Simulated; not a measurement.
# KC50 slab: levels of theory

Aim: for KC50 slab, compare levels of theory; the runs are single point and relaxing the atoms.

Method: DFT LDA, scalar-relativistic, plane waves, PAW, and further levels as typed in the inputs.

## (1) The structure to begin with

It takes space group Cmm2 (No. 35, orthorhombic). The conventional cell has a = 12.300 Å, b = 21.304 Å, c = 20.000 Å, α = 90.00°, β = 90.00°, γ = 90.00°. Around C (site symmetry 1) lie 3 C at 1.42 Å. Around C (site symmetry m) lie 3 C at 1.42 Å. Only part of the 16 independent sites is listed.

Structure file:

```cif
data_structure
_symmetry_space_group_name_H-M 'Cmm2'
_symmetry_Int_Tables_number 35
_cell_length_a 12.3000
_cell_length_b 21.3042
_cell_length_c 20.0000
_cell_angle_alpha 90.000
_cell_angle_beta 90.000
_cell_angle_gamma 90.000
_cell_volume 5240.84
loop_
_atom_site_label
_atom_site_type_symbol
_atom_site_symmetry_multiplicity
_atom_site_Wyckoff_symbol
_atom_site_fract_x
_atom_site_fract_y
_atom_site_fract_z
_atom_site_occupancy
C1 C 8 f 0.40000 0.63333 0.50000 1
C2 C 8 f 0.39986 0.56665 0.50178 1
C3 C 8 f 0.79975 0.03324 0.50072 1
C4 C 8 f 0.19990 0.43312 0.49930 1
C5 C 8 f 0.20000 0.36648 0.49885 1
C6 C 8 f 0.10000 0.33317 0.49827 1
C7 C 8 f 0.10007 0.26654 0.49835 1
C8 C 4 e 0.00000 0.23325 0.49864 1
C9 C 4 e 0.00000 0.16663 0.49973 1
C10 C 4 e 0.50000 0.53327 0.50422 1
C11 C 8 f 0.29995 0.33313 0.49901 1
C12 C 8 f 0.30005 0.26648 0.49847 1
C13 C 4 e 0.50000 0.13320 0.49820 1
C14 C 4 e 0.50000 0.06653 0.49828 1
C15 C 8 f 0.40018 0.03317 0.49862 1
K1 K 2 a 0.50000 0.50000 0.36643 1
```

## (2) Single point: KC50 slab, no spin

It takes the final geometry of an earlier run.

The cell repeats along c, and a dipole correction in the vacuum removes the field between the copies.

File input.yaml:

```yaml
crystal:
  lattice:
    - [12.3, 0.0, 0.0]
    - [-6.15, 10.6521124665, 0.0]
    - [0.0, 0.0, 20.0]
  atoms:
    - { symbol: C, position: [0.0, 0.0, 0.5] }
    - { symbol: C, position: [0.0665490617, 0.1333726051, 0.4982164699] }
    - { symbol: C, position: [-0.000157475, 0.2001911561, 0.4992756921] }
    - { symbol: C, position: [0.0666143103, 0.3337341333, 0.4992197101] }
    - { symbol: C, position: [0.0001094726, 0.4004262566, 0.5006957203] }
    - { symbol: C, position: [0.066857002, 0.5337106093, 0.5011460279] }
    - { symbol: C, position: [0.0001610038, 0.6003276576, 0.5017322152] }
    - { symbol: C, position: [0.0668628548, 0.7335854571, 0.5016509235] }
    - { symbol: C, position: [0.0001438117, 0.8001727408, 0.5013649531] }
    - { symbol: C, position: [0.0667571697, 0.9333991303, 0.5002684088] }
    - { symbol: C, position: [0.2001150039, 1.3866e-06, 0.4999110244] }
    - { symbol: C, position: [0.2669389198, 0.1333730955, 0.4981465532] }
    - { symbol: C, position: [0.2001184762, 0.2001245032, 0.4957805502] }
    - { symbol: C, position: [0.2669541387, 0.3337948609, 0.4957411796] }
    - { symbol: C, position: [0.20013694, 0.4005504446, 0.4981034524] }
    - { symbol: C, position: [0.2669621213, 0.5339223219, 0.499809811] }
    - { symbol: C, position: [0.2001537994, 0.6004011435, 0.5009863519] }
    - { symbol: C, position: [0.2669003447, 0.7337034288, 0.5015296108] }
    - { symbol: C, position: [0.2001763646, 0.8002195538, 0.5015632161] }
    - { symbol: C, position: [0.2669238622, 0.9335237912, 0.5010390381] }
    - { symbol: C, position: [0.4002210205, 0.0002154192, 0.501156535] }
    - { symbol: C, position: [0.4669674638, 0.1334983266, 0.5006869409] }
    - { symbol: C, position: [0.400462308, 0.2001911926, 0.499196405] }
    - { symbol: C, position: [0.4672334822, 0.3337340799, 0.4991755716] }
    - { symbol: C, position: [0.4005277152, 0.4005507517, 0.498082387] }
    - { symbol: C, position: [0.4670744032, 0.5339220383, 0.4998106317] }
    - { symbol: C, position: [0.400318736, 0.6005233084, 0.5001123117] }
    - { symbol: C, position: [0.4669322978, 0.7337507151, 0.5012573414] }
    - { symbol: C, position: [0.4002150878, 0.8003384048, 0.5015942571] }
    - { symbol: C, position: [0.466916489, 0.9335965354, 0.5017159903] }
    - { symbol: C, position: [0.6001869928, 0.0002607758, 0.5017962609] }
    - { symbol: C, position: [0.6668636747, 0.1336143112, 0.5017173369] }
    - { symbol: C, position: [0.6003490233, 0.2003327669, 0.5013797348] }
    - { symbol: C, position: [0.666978534, 0.3335924982, 0.5013746141] }
    - { symbol: C, position: [0.6004305029, 0.4004260244, 0.500672074] }
    - { symbol: C, position: [0.6669672047, 0.5337096801, 0.5011552568] }
    - { symbol: C, position: [0.6003607193, 0.6004003334, 0.5010082781] }
    - { symbol: C, position: [0.6669167542, 0.7337026459, 0.5015847393] }
    - { symbol: C, position: [0.6002372151, 0.80033806, 0.5016349717] }
    - { symbol: C, position: [0.6667937536, 0.9335959726, 0.5017691298] }
    - { symbol: C, position: [0.8001084927, 0.0002147364, 0.5012536562] }
    - { symbol: C, position: [0.8666455004, 0.1334983743, 0.5007718648] }
    - { symbol: C, position: [0.8000978211, 0.2003332211, 0.5014213022] }
    - { symbol: C, position: [0.8667278857, 0.3335921861, 0.5013977165] }
    - { symbol: C, position: [0.8002122354, 0.4003110828, 0.5017007609] }
    - { symbol: C, position: [0.8668890864, 0.5336637468, 0.5017905681] }
    - { symbol: C, position: [0.8002808927, 0.6003272045, 0.5017504413] }
    - { symbol: C, position: [0.8668374256, 0.733585068, 0.5016919711] }
    - { symbol: C, position: [0.8001568878, 0.8002186218, 0.5016414834] }
    - { symbol: C, position: [0.866713605, 0.9335230522, 0.5011471232] }
    - { symbol: K, position: [0.2333333333, 0.2666666667, 0.6335675921] }
scf:
  occupations: { method: gaussian, width: 0.05 }
output:
  forces: true
hamiltonian:
  xc: lda
kpoints:
  mp_grid: { grid: [3, 3, 1] }
efield:
  axis: 3
  dipole_correction: true
```

Started as:

```console
$ dft run input.yaml --threads 8 --pin off --max-ram 14336MiB --backend cpu --events-out ev --progress --plain --runs-dir out
```

The program printed, shortened:

```text
Warning: RAYON_NUM_THREADS=8 ignored (pool sized by the plan → 8); use --threads N
[...]
Pseudopotentials: kind: paw
Pseudopotential: C, paw, valence charge 4, recommended cutoff 420 eV (normal), C.paw
Pseudopotential: K, paw, valence charge 9, recommended cutoff 420 eV (normal), K.paw
Functional definition: SPW92
[...]
Crystal: 51 atoms, lattice volume = 2620.420 Å³
Basis set: ecut = 420 eV, 51241 PW (Γ)
Bands: 156, of which v1, the nominal top of the filled ones, is band 105 counted from 1 (104 counted from 0)
Symmetry: 1 space group operations
Space group: P1 (ITA 1), of the structure as read, at distance tolerance 1.4e-4 Å
k-points: 5 of 9 (time reversal used)
[...]
SCF iter   1: F=—  HF=-13644.431829 eV  |F-HF|=—  |Δ(HF+E_count)|=         —  Δρ=3.00e-3  dr2=5.67e-1  ethr=1.77e-3  p=0.633 e·Å  D=4.37e-2 V/Å  ΔV_dip=-0.87 eV  dr2_dipole=5.00e-2  V_vac-E_F(+/−)=2.73/3.60 eV  ⟨swp⟩=12.8  Hψ=5551  notcnv=0  defer=158
[...]
SCF iter  11: F=-13644.286423 eV  HF=-13644.286423 eV  |F-HF|=1.82e-8  |Δ(HF+E_count)|=   1.51e-7  Δρ=8.25e-7  dr2=3.42e-8  ethr=4.78e-11  p=1.483 e·Å  D=1.02e-1 V/Å  ΔV_dip=-2.05 eV  dr2_dipole=3.64e-11  V_vac-E_F(+/−)=1.56/3.61 eV  ⟨swp⟩=4.0  Hψ=2289  notcnv=0
[...]
SCF converged after 11 iterations
Free energy (F): -13644.286423 eV
[...]
E sigma→0 (E₀):  -13644.273265 eV
Entropy (-TS):   -0.026316 eV (-0.516 meV/atom)
Fermi energy:    -0.668437 eV
Dipole field:    D = 0.102373 V/Å  (p = 1.482504 e·Å, saw-weighted, corrected)
Work function:   Φ+ = 1.5634 eV   Φ− = 3.6109 eV
Levels:          The Fermi level and band energies are counted from a zero that moves with the ramp; work functions are not
[...]
--- Forces (eV/Å), atoms counted from 1 ---
  atom   1  C     -0.01013005    -0.00146418    -0.00414580
  atom   2  C     -0.00793060    -0.00215627     0.04448721
  atom   3  C     -0.00182838    -0.01355967     0.03817265
  atom   4  C     -0.00238897     0.01338653     0.03849944
  atom   5  C      0.00170204    -0.00632256     0.00431703
  atom   6  C      0.00365053     0.00030034     0.00014069
  atom   7  C     -0.00218234     0.00015936    -0.00581226
  atom   8  C     -0.00016983    -0.00111635    -0.00575095
[...]
```

Wall time 18 s (8 threads of Intel Xeon 6975P-C (Granite Rapids), shared host); peak memory 7.7 GiB.

## (3) Single point: r2SCAN+rVV10

It takes the final geometry of an earlier run.

input.yaml, as its differences from that of step 2:

```diff
@@ -62,3 +62,4 @@
 hamiltonian:
-  xc: lda
+  xc: r2scan
+  dispersion: rvv10
 kpoints:
```

Started as:

```console
$ dft run input.yaml --threads 8 --pin off --max-ram 14336MiB --backend cpu --events-out ev --progress --plain --runs-dir out
```

The program printed, shortened:

```text
Warning: RAYON_NUM_THREADS=8 ignored (pool sized by the plan → 8); use --threads N
[...]
[... 1 set-up line as earlier in the session ...]
Pseudopotential: C, paw, valence charge 4, recommended cutoff 500 eV (meta_gga), C.paw
Pseudopotential: K, paw, valence charge 9, recommended cutoff 500 eV (meta_gga), K.paw
Functional definition: r2SCAN+rVV10
[...]
Crystal: 51 atoms, lattice volume = 2620.420 Å³
Basis set: ecut = 500 eV, 66541 PW (Γ), exchange–correlation on 432×432×720 points (64 copies of the dense FFT grid, shifted against one another)
Bands: 156, of which v1, the nominal top of the filled ones, is band 105 counted from 1 (104 counted from 0)
[... 2 set-up lines as earlier in the session ...]
k-points: 5 of 9 (time reversal used)
[...]
rVV10 density: all electrons in the spheres
[...]
SCF converged after 11 iterations
Free energy (F): -14113.844158 eV
[...]
E sigma→0 (E₀):  -14113.830921 eV
Entropy (-TS):   -0.026473 eV (-0.519 meV/atom)
Fermi energy:    -0.318516 eV
Dipole field:    D = 0.105064 V/Å  (p = 1.521476 e·Å, saw-weighted, corrected)
Work function:   Φ+ = 1.1835 eV   Φ− = 3.2848 eV
Levels:          The Fermi level and band energies are counted from a zero that moves with the ramp; work functions are not
[...]
--- Forces (eV/Å), atoms counted from 1 ---
  atom   1  C     -0.00834798    -0.00196502    -0.00432490
  atom   2  C      0.00094283     0.00280395     0.01606875
  atom   3  C      0.00036650    -0.01347412     0.03502059
  atom   4  C     -0.00021230     0.01323237     0.03532087
  atom   5  C     -0.00213397    -0.01023582     0.01141374
  atom   6  C      0.00567024     0.00583844     0.00168268
  atom   7  C     -0.00240547    -0.00197470    -0.00288861
  atom   8  C     -0.00224995     0.00175284    -0.00557581
[...]
```

Wall time 2 min (8 threads of Intel Xeon 6975P-C (Granite Rapids), shared host); peak memory 11 GiB.

(Continued in part 2 of 2.)
